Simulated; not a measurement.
# SbO6: one candidate of a structure search, part 2 of 2

Aim: relax a trial structure of SbO6 and see where it ends.

DFT PBE, scalar-relativistic, plane waves, PAW.

### Step 4. Final relaxation

The end of the coarse run is made exact in the group found at a tolerance of 0.06 Å and reduced to its primitive cell.

File input.yaml:

```yaml
crystal:
  lattice:
    - [-2.7483480501, 2.7483480501, 2.7483480501]
    - [2.7483480501, -2.7483480501, 2.7483480501]
    - [2.7483480501, 2.7483480501, -2.7483480501]
  atoms:
    - { symbol: Sb, position: [0.0, 0.0, 0.0] }
    - { symbol: O, position: [0.5, 0.75, 0.25] }
    - { symbol: O, position: [0.5, 0.25, 0.75] }
    - { symbol: O, position: [0.25, 0.5, 0.75] }
    - { symbol: O, position: [0.75, 0.5, 0.25] }
    - { symbol: O, position: [0.75, 0.25, 0.5] }
    - { symbol: O, position: [0.25, 0.75, 0.5] }
basis:
  ecutwfc: 420
kpoints:
  mp_grid: { grid: [10, 10, 10] }
hamiltonian:
  xc: pbe
scf:
  occupations: { method: gaussian, width: 0.1 }
output:
  forces: true
  stress: true
  eigenvalues: true
relax:
  adjacent_minimum: "off"
  f_tol: 0.01
  max_steps: 80
  cell: { stress_tol: 0.05 }
```

Started as:

```sh
dft run input.yaml --threads 1 --pin off --max-ram 2048MiB --backend cpu --events-out ev --progress --plain --runs-dir out
```

Log (excerpt; [...] marks lines left out):

```text
Warning: RAYON_NUM_THREADS=1 ignored (pool sized by the plan → 1); use --threads N
[...]
Pseudopotentials: kind: paw
Pseudopotential: Sb, paw, valence charge 15, recommended cutoff 420 eV (normal), Sb.paw
Pseudopotential: O, paw, valence charge 6, recommended cutoff 420 eV (normal), O.paw
Functional definition: PBE
[...]
Crystal: 7 atoms, lattice volume = 83.038 Å³
Basis set: ecut = 420 eV, 1601 PW (Γ), exchange–correlation on 64×64×64 points (8 copies of the dense FFT grid, shifted against one another)
Bands: 33, of which v1, the nominal top of the filled ones, is band 26 counted from 1 (25 counted from 0)
Symmetry: 48 space group operations
Space group: Im-3m (ITA 229), of the structure as read, at distance tolerance 4.4e-5 Å
k-points: 47 of 1000
[...]
SCF iter   1: F=—  HF=-9863.461505 eV  |F-HF|=—  |Δ(HF+E_count)|=         —  Δρ=2.10e-2  dr2=3.85e-1  ethr=1.77e-3  ⟨swp⟩=6.3  Hψ=5951  notcnv=0
[...]
  P = ⅓ Tr σ = -0.0143 GPa (-0.143 kbar)
--- Band table (eV; the first three rows and the last of 47) ---
[...]
--- Relaxed structure (2 steps of the walk, 2 accepted, 1 SCFs on fresh bases) ---
  F+E_penalty+E_count = -9863.37647515 eV   max|allowed force component| = 8.880e-18 eV/Å   (the final SCF, on the basis selected at the relaxed cell)
  cell:  # Å, volume = 82.8716 Å³
    - [-2.7465144205401595, 2.7465144205401595, 2.7465144205401595]
    - [2.7465144205401595, -2.7465144205401595, 2.7465144205401595]
    - [2.7465144205401595, 2.7465144205401595, -2.7465144205401595]
  atoms:
    - { symbol: Sb, position: [3.3369481616197976e-36, -3.2326685315691795e-35, -2.1898722310629923e-35] }
    - { symbol: O, position: [0.5, 0.75, 0.24999999999999997] }
    - { symbol: O, position: [0.5, 0.24999999999999994, 0.75] }
    - { symbol: O, position: [0.24999999999999994, 0.5, 0.75] }
    - { symbol: O, position: [0.75, 0.5, 0.24999999999999997] }
    - { symbol: O, position: [0.7499999999999999, 0.25000000000000006, 0.49999999999999994] }
    - { symbol: O, position: [0.25000000000000006, 0.7499999999999999, 0.49999999999999994] }
```

It took 19 s on 1 thread of Arm Neoverse V2, shared host; peak memory 0.39 GiB.

Relaxation path:

| step | energy from step 1 (eV/cell) | largest force component (eV/Å) | pressure (GPa) | volume (Å³) |
| --- | --- | --- | --- | --- |
| 1 | 0.0000 | 0.0000 | -0.23 | 83.04 |
| 2 | -0.0010 | 0.0000 | 0.00 | 82.87 |
| 3 | -0.0001 | 0.0000 | -0.01 | 82.87 |

Step 1 is the start. Step 3 repeats the geometry before it on a plane-wave basis chosen anew for that cell, so its energy need not be comparable with the rows above.

Lengths and angles in the start's conventional setting:

|  | before | after | change |
| --- | --- | --- | --- |
| a (Å) | 5.497 | 5.493 | -0.1 % |
| b (Å) | 5.497 | 5.493 | -0.1 % |
| c (Å) | 5.497 | 5.493 | -0.1 % |
| volume (Å³/atom) | 11.86 | 11.84 | -0.2 % |
| shortest distance (Å) | 1.943 | 1.942 | -0.1 % |
| space group (0.01 Å) | Im-3m | Im-3m | same |

Forces and stress were held to the start's 48 operations: a distortion of lower symmetry was not tested.

### Step 5. Changed: pseudopotentials.kind nc, eigensolver.kind davidson, ecutwfc left out

Changes to input.yaml since step 4:

```diff
@@ -13,4 +13,2 @@
     - { symbol: O, position: [0.25, 0.75, 0.5] }
-basis:
-  ecutwfc: 420
 kpoints:
@@ -19,8 +17,10 @@
   xc: pbe
+  pseudopotentials: { kind: nc }
 scf:
   occupations: { method: gaussian, width: 0.1 }
+  eigensolver: { kind: davidson }
 output:
   forces: true
+  eigenvalues: true
   stress: true
-  eigenvalues: true
 relax:
```

Started as:

```sh
dft run input.yaml --threads 1 --pin off --max-ram 2048MiB --backend cpu --events-out ev --progress --plain --runs-dir out
```

Log (excerpt; [...] marks lines left out):

```text
Warning: RAYON_NUM_THREADS=1 ignored (pool sized by the plan → 1); use --threads N
[...]
Pseudopotentials: kind: nc
Pseudopotential: Sb, nc, valence charge 15, recommended cutoff 1088.45545 eV (normal), Sb.nc.paw
Pseudopotential: O, nc, valence charge 6, recommended cutoff 1240 eV (normal), O.nc.paw
Functional definition: PBE
[...]
Crystal: 7 atoms, lattice volume = 83.038 Å³
Basis set: ecut = 1240 eV, 8247 PW (Γ), exchange–correlation on 120×120×120 points (8 copies of the dense FFT grid, shifted against one another)
Bands: 33, of which v1, the nominal top of the filled ones, is band 26 counted from 1 (25 counted from 0)
Symmetry: 48 space group operations
Space group: Im-3m (ITA 229), of the structure as read, at distance tolerance 4.4e-5 Å
k-points: 47 of 1000
[...]
SCF iter   1: F=—  HF=-5342.974454 eV  |F-HF|=—  |Δ(HF+E_count)|=         —  Δρ=8.30e-2  dr2=9.60e0  ethr=1.00e-1  ⟨swp⟩=3.0  Hψ=4254  notcnv=0
[...]
  P = ⅓ Tr σ = -0.0175 GPa (-0.175 kbar)
--- Band table (eV; the first three rows and the last of 47) ---
[...]
--- Relaxed structure (2 steps of the walk, 2 accepted, 1 SCFs on fresh bases) ---
  F+E_penalty+E_count = -5340.19586204 eV   max|allowed force component| = 3.792e-17 eV/Å   (the final SCF, on the basis selected at the relaxed cell)
  cell:  # Å, volume = 82.8347 Å³
    - [-2.7461065822869886, 2.7461065822869886, 2.7461065822869886]
    - [2.7461065822869886, -2.7461065822869886, 2.7461065822869886]
    - [2.7461065822869886, 2.7461065822869886, -2.7461065822869886]
  atoms:
    - { symbol: Sb, position: [-1.0115124114910019e-35, -2.4609992691946015e-35, 2.533995010230034e-35] }
    - { symbol: O, position: [0.5, 0.75, 0.24999999999999997] }
    - { symbol: O, position: [0.5, 0.24999999999999994, 0.75] }
    - { symbol: O, position: [0.24999999999999994, 0.5, 0.75] }
    - { symbol: O, position: [0.75, 0.5, 0.24999999999999997] }
    - { symbol: O, position: [0.7499999999999999, 0.25000000000000006, 0.49999999999999994] }
    - { symbol: O, position: [0.25000000000000006, 0.7499999999999999, 0.49999999999999994] }
```

Wall time 89 s (1 thread of Arm Neoverse V2, shared host); peak memory 0.72 GiB.

```tsv
run	ending	energy change	pressure (GPa)	gap (eV)	force (eV/Å)	cycles	time
step 4	converged	-	0.0	0.00	0.00	-	19 s
variant	converged	not comparable	0.0	0.00	0.00	-	89 s
```

A change of potentials puts the total energy on another scale. Cost: 89 s against 19 s.

### Step 6. What came out

The summary covers parts 1 to 2. Changes of volume or cell count from the first structure of part 1.

| quantity | value |
| --- | --- |
| symmetry at the end (tolerance 0.05 Å) | space group Im-3m (No. 229) |
| conventional cell | a = 5.493 Å, b = 5.493 Å, c = 5.493 Å, α = 90.00°, β = 90.00°, γ = 90.00° |
| volume | 11.84 Å³/atom |
| energy over the elements (uncorrected; H, N, O, F and Cl as molecules) | +1.56 eV/atom |
| gap on the mesh | none (metal) |

The space group Im-3m (No. 229) is kept, and the volume per atom shrinks by 4.5 % from the first guess. With a positive formation energy it can't be a ground state. No finished test with a distortion of lower symmetry is shown, so the end may be a saddle point. Spin-orbit coupling is left out for Sb. The final runs have no spin polarisation, so no magnetic state was tried and one may lie lower.
